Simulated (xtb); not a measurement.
**quartet C3H8GeN: levels of theory compared**

Wanted: a comparison of 3 runs (GFN2-xTB, GFN0-xTB, GFN1-xTB) of quartet C3H8GeN. 

The calculation is run with xtb 6.7.1.

7 further runs of the same task are left out: 7 set aside as unsound or not needed.

## (1) The molecule

The species is C3H8GeN (13 atoms), meant as a quartet with charge 0. SMILES of the parent species: `[NH]C/C=[CH]\[GeH3]`. Geometry: a GFN2-xTB relaxation, a rough one for these elements and not checked as a minimum. This is one conformer, not always the lowest. That shape belongs to the parent species and isn't relaxed for this state.

Bond lengths: N1–C2 1.417 Å, C2–C3 1.495 Å, C3–C4 1.321 Å, N1–Ge5 2.072 Å, C4–Ge5 1.972 Å, N1–H6 1.012 Å, C2–H7 1.103 Å, C2–H8 1.103 Å, C3–H9 1.083 Å, C4–H10 1.078 Å, Ge5–H11 1.492 Å, Ge5–H12 1.595 Å, Ge5–H13 1.525 Å. Some angles: N1–C2–C3 108.6°, C2–N1–Ge5 113.2°, C2–C3–C4 118.1°, C3–C4–Ge5 116.3°, N1–Ge5–C4 79.9°, N1–C2–H7 113.9°, N1–C2–H8 108.8°, C3–C2–H7 109.4°, C3–C2–H8 110.2°, C2–N1–H6 112.3°.

## (2) Energy and forces at GFN2-xTB (run 1)

File struc.tmol:

```
$coord
     -2.224075367856     -0.288258823050      0.841778502215  n
     -0.881028113823     -2.580326536870      0.508298533002  c
      1.332502582257     -2.089167819819     -1.175995464616  c
      2.031361097666      0.279093651346     -1.537348894167  c
     -0.053157995886      2.888918813022      0.115348882647  ge
     -3.307323074275     -0.305889967793      2.418377007990  h
     -0.218509031790     -3.438848012549      2.289440994507  h
     -2.152927179264     -3.983391492621     -0.364433683134  h
      2.304804467900     -3.709078848370     -1.960798724173  h
      3.615046076409      0.778869519526     -2.715989975357  h
     -2.138697541545      4.094771950407     -1.349963651649  h
      2.055398413972      5.039823985332     -0.018349240670  h
     -0.363394333766      3.313483581441      2.949635713406  h
$end
```

The run is started by

```bash
$ xtb --chrg 0 --uhf 3 --gfn2 --grad -- struc.tmol > run.log
```

Standard output:

```text
* xtb version 6.7.1
[...]
          :  # basis functions                  34          :
[...]
          :  # electrons                        29          :
[...]
          :  Hamiltonian                  GFN2-xTB          :
[...]
          :  net charge                          0          :
          :  unpaired electrons                  3          :
[...]
   *** convergence criteria satisfied after 15 iterations ***
[...]
         ::                     SUMMARY                     ::
         :::::::::::::::::::::::::::::::::::::::::::::::::::::
         :: total energy             -15.046303402698 Eh    ::
         :: gradient norm              0.235628988235 Eh/a0 ::
         :: HOMO-LUMO gap              3.311644193746 eV    ::
         ::.................................................::
         :: SCC energy               -15.237320405398 Eh    ::
         :: -> isotropic ES            0.007783900985 Eh    ::
         :: -> anisotropic ES          0.004022093663 Eh    ::
         :: -> anisotropic XC          0.008452873321 Eh    ::
         :: -> dispersion             -0.008237403544 Eh    ::
         :: repulsion energy           0.191017002700 Eh    ::
         :: add. restraining           0.000000000000 Eh    ::
         :: total charge              -0.000000000000 e     ::
         :::::::::::::::::::::::::::::::::::::::::::::::::::::
[...]
        16        1.0000           -0.1973474              -5.3701 (HOMO)
        17                         -0.0756467              -2.0585 (LUMO)
[...]
     #   Z          covCN         q      C6AA      α(0)
     1   7 n        2.555    -0.238    26.238     7.607
     2   6 c        3.762     0.027    20.158     6.400
     3   6 c        2.945    -0.104    30.623     9.076
     4   6 c        2.807    -0.076    29.894     8.958
     5  32 ge       4.503     0.093   169.725    23.377
     6   1 h        0.860     0.146     1.427     1.871
     7   1 h        0.923     0.052     2.301     2.372
     8   1 h        0.923     0.064     2.158     2.297
     9   1 h        0.925     0.015     2.810     2.622
    10   1 h        0.926     0.027     2.636     2.539
    11   1 h        0.940    -0.006     3.168     2.783
    12   1 h        0.901     0.025     2.667     2.555
    13   1 h        0.932    -0.024     3.507     2.928
[...]
          | TOTAL ENERGY              -15.046303402698 Eh   |
          | GRADIENT NORM               0.235628988235 Eh/α |
          | HOMO-LUMO GAP               3.311644193746 eV   |
           -------------------------------------------------
[...]
```

Standard error:

```text
normal termination of xtb
```

Run time: 0.034 s. Hardware: 1 thread of Intel Xeon Platinum 8488C (Sapphire Rapids), shared host.

## (3) Energy and gradient at GFN0-xTB (run 2)

File geom.xyz:

```xyz
13

N     -1.17693000    -0.15254000     0.44545000
C     -0.46622000    -1.36545000     0.26898000
C      0.70513000    -1.10554000    -0.62231000
C      1.07495000     0.14769000    -0.81353000
Ge    -0.02813000     1.52875000     0.06104000
H     -1.75016000    -0.16187000     1.27975000
H     -0.11563000    -1.81976000     1.21152000
H     -1.13928000    -2.10792000    -0.19285000
H      1.21965000    -1.96276000    -1.03761000
H      1.91300000     0.41216000    -1.43724000
H     -1.13175000     2.16686000    -0.71437000
H      1.08767000     2.66696000    -0.00971000
H     -0.19230000     1.75342000     1.56088000
```

The run is started by

```bash
$ xtb geom.xyz -c 0 -u 3 --grad --gfn 0 > xtb.out
```

Standard output:

```text
* xtb version 6.7.1
[...]
          :  # basis functions                  42          :
[...]
          :  # electrons                        29          :
[...]
 Zeroth order Hamiltonian       ...        0 min,  0.000 sec ( 10.430%)
[...]
         ::                     SUMMARY                     ::
         :::::::::::::::::::::::::::::::::::::::::::::::::::::
         :: total energy             -15.551079283228 Eh    ::
         :: gradient norm              0.223867363389 Eh/a0 ::
         :: HOMO-LUMO gap              3.034847176254 eV    ::
         ::.................................................::
         :: H0 energy                -15.585225765977 Eh    ::
         :: repulsion energy           0.206187886835 Eh    ::
         :: electrostat energy        -0.156034414046 Eh    ::
         :: -> Gsolv                   0.000000000000 Eh    ::
         ::    -> Gsasa                0.000000000000 Eh    ::
         ::    -> Gshift               0.000000000000 Eh    ::
         :: dispersion energy         -0.003721607510 Eh    ::
         :: short-range corr.         -0.012285382529 Eh    ::
         :: add. restraining           0.000000000000 Eh    ::
         :: total charge              -0.000000000000 e     ::
         :::::::::::::::::::::::::::::::::::::::::::::::::::::
[...]
        16        1.0000           -0.2675614              -7.2807 (HOMO)
        17                         -0.1560328              -4.2459 (LUMO)
[...]
     #   Z          covCN         q      C6AA      α(0)
     1   7 N        2.555    -0.936    47.560    10.323
     2   6 C        3.762     0.281    18.356     6.181
     3   6 C        2.945    -0.092    31.923     9.238
     4   6 C        2.807    -0.320    39.003    10.199
     5  32 Ge       4.503     0.725   171.678    23.357
     6   1 H        0.860     0.352     0.578     1.191
     7   1 H        0.923     0.012     2.866     2.648
     8   1 H        0.923     0.043     2.411     2.428
     9   1 H        0.925     0.081     1.964     2.192
    10   1 H        0.926     0.135     1.496     1.912
    11   1 H        0.940    -0.083     5.004     3.497
    12   1 H        0.901    -0.114     6.084     3.859
    13   1 H        0.932    -0.085     5.048     3.513
[...]
          | TOTAL ENERGY              -15.551079283228 Eh   |
          | GRADIENT NORM               0.223867363389 Eh/α |
          | HOMO-LUMO GAP               3.034847176254 eV   |
           -------------------------------------------------
[...]
```

Standard error:

```text
normal termination of xtb
```

Run time: 0.03 s. Hardware: 1 thread of Intel Xeon Platinum 8488C (Sapphire Rapids), shared host.

## (4) Energy and gradient at GFN1-xTB (run 3)

File .CHRG:

```
0
```

File .UHF:

```
3
```

struc.tmol is that of step 2.

The run is started by

```bash
$ xtb struc.tmol --grad --json --gfn 1 | tee run.log
```

Standard output:

```text
* xtb version 6.7.1
[...]
          :  # basis functions                  42          :
[...]
          :  # electrons                        29          :
[...]
          :  Hamiltonian                  GFN1-xTB          :
[...]
          :  net charge                          0          :
          :  unpaired electrons                  3          :
[...]
   *** convergence criteria satisfied after 14 iterations ***
[...]
         ::                     SUMMARY                     ::
         :::::::::::::::::::::::::::::::::::::::::::::::::::::
         :: total energy             -15.227908987590 Eh    ::
         :: gradient norm              0.201954866314 Eh/a0 ::
         :: HOMO-LUMO gap              1.792751919486 eV    ::
         ::.................................................::
         :: SCC energy               -15.412083228784 Eh    ::
         :: -> electrostatic           0.025290531821 Eh    ::
         :: repulsion energy           0.188970281339 Eh    ::
         :: dispersion energy         -0.004796040146 Eh    ::
         :: halogen bond corr.         0.000000000000 Eh    ::
         :: add. restraining           0.000000000000 Eh    ::
         :: total charge              -0.000000000000 e     ::
         :::::::::::::::::::::::::::::::::::::::::::::::::::::
[...]
        16        1.0000           -0.2419097              -6.5827 (HOMO)
        17                         -0.1760273              -4.7899 (LUMO)
[...]
     #   Z sym  total        # sym  WBO       # sym  WBO       # sym  WBO
 ---------------------------------------------------------------------------
     1   7 n    3.008 --     2 c    1.054     6 h    0.939     5 ge   0.547
                             4 c    0.145
     2   6 c    3.961 --     1 n    1.054     3 c    1.047     8 h    0.906
                             7 h    0.903
     3   6 c    3.555 --     4 c    1.253     2 c    1.047     9 h    0.946
                             5 ge   0.115
     4   6 c    3.701 --     3 c    1.253     5 ge   1.130    10 h    0.951
                             1 n    0.145
     5  32 ge   4.301 --     4 c    1.130    11 h    0.887    13 h    0.831
                            12 h    0.718     1 n    0.547     3 c    0.115
     6   1 h    0.967 --     1 n    0.939
     7   1 h    1.006 --     2 c    0.903
     8   1 h    1.012 --     2 c    0.906
[...]
          | TOTAL ENERGY              -15.227908987590 Eh   |
          | GRADIENT NORM               0.201954866314 Eh/α |
          | HOMO-LUMO GAP               1.792751919486 eV   |
           -------------------------------------------------
[...]
```

Standard error:

```text
normal termination of xtb
```

Run time: 0.034 s. Hardware: 1 thread of Intel Xeon Platinum 8488C (Sapphire Rapids), shared host.

## (5) The series

```
run     level  energy (Eh)  dipole moment (D)  HOMO energy (eV)  LUMO energy (eV)  wall time
  1  GFN2-xTB   -15.046303               2.24             -5.37             -2.06    0.034 s
  2  GFN0-xTB   -15.551079               4.85             -7.28             -4.25     0.03 s
  3  GFN1-xTB   -15.227909               3.96             -6.58             -4.79    0.034 s
```

## (6) Results

| quantity | value |
| --- | --- |
| run 3: total energy | -15.22791 Eh |
| run 3: dipole moment | 3.96 D |
| run 3: HOMO energy (partly filled) | -6.58 eV |
| run 3: LUMO energy | -4.79 eV |
| run 3: dispersion energy | -12.59 kJ/mol |
| run 3: largest force on an atom | 7.247 eV/Å |

The dipole moment (its size) runs from 2.24 D (GFN2-xTB) to 4.85 D (GFN0-xTB). Force-field and semi-empirical energies have zeros of their own, so their totals don't compare. All runs together took 0.098 s, the longest 0.034 s.
